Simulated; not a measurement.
SiF: the effect of target pressure

The system is SiF.

```
CELL_PARAMETERS angstrom
1.33860 0.77284 3.89831
-1.33860 0.77284 3.89831
0.00000 -1.54568 3.89831
ATOMIC_POSITIONS crystal
Si 0.50000 0.50000 0.50000
F 0.00000 0.00000 0.00000
```

The cell was built by a generator and needn't be a form met in nature.

Alike in all runs:

- Program: an electronic-structure code
- Task: relaxation of cell and atoms
- Functional: r2SCAN
- Potentials or basis: built-in PAW
- Cutoff: 500 eV (not typed: the program's choice for these potentials)
- k mesh: 12 × 12 × 12
- Occupations: fermi-dirac, width 0.05 eV
- Spin: no spin polarisation

Each run relaxes the cell or the atoms first.

```tsv
target pressure	relaxed volume (Å³/atom)
0 GPa	?
2 GPa	11.44
5 GPa	11.12
10 GPa	10.65
20 GPa	9.93
30 GPa	9.44
```

**Question.** What does the run with target pressure 0 GPa give?

**Answer.** Relaxed volume 11.67 Å³/atom.

Worked out: In Murnaghan's law V^(-B') rises as a straight line in P. The other rows fit best with B' = 4.3, V0 = 11.71 Å³/atom and B0 = 84 GPa, which gives 11.71 Å³/atom at 0 GPa, against the run's 11.67.

Caveats: the plane-wave basis is chosen anew once the cell has moved, so the energies of steps on either side of that aren't comparable; an odd number of electrons without spin polarisation forces a metal; a magnetic or distorted state may lie lower; the PAW data sets come from PBE, with cores solved anew for the run's functional, which leaves a small shift of forces and pressure; the volume moved by over 15 % (some runs).

Run times: 6 timed runs behind this (r2SCAN cell relaxation; inputs of 2 atoms) needed 28 to 41 s of wall time each (median 33 s), on 2 threads of Arm Neoverse V1. Launch command: `dft run input.yaml --threads 2 --pin off --max-ram 5632MiB --backend cpu --events-out ev --progress --plain --runs-dir out`. The hosts were shared, and the program was a development build.
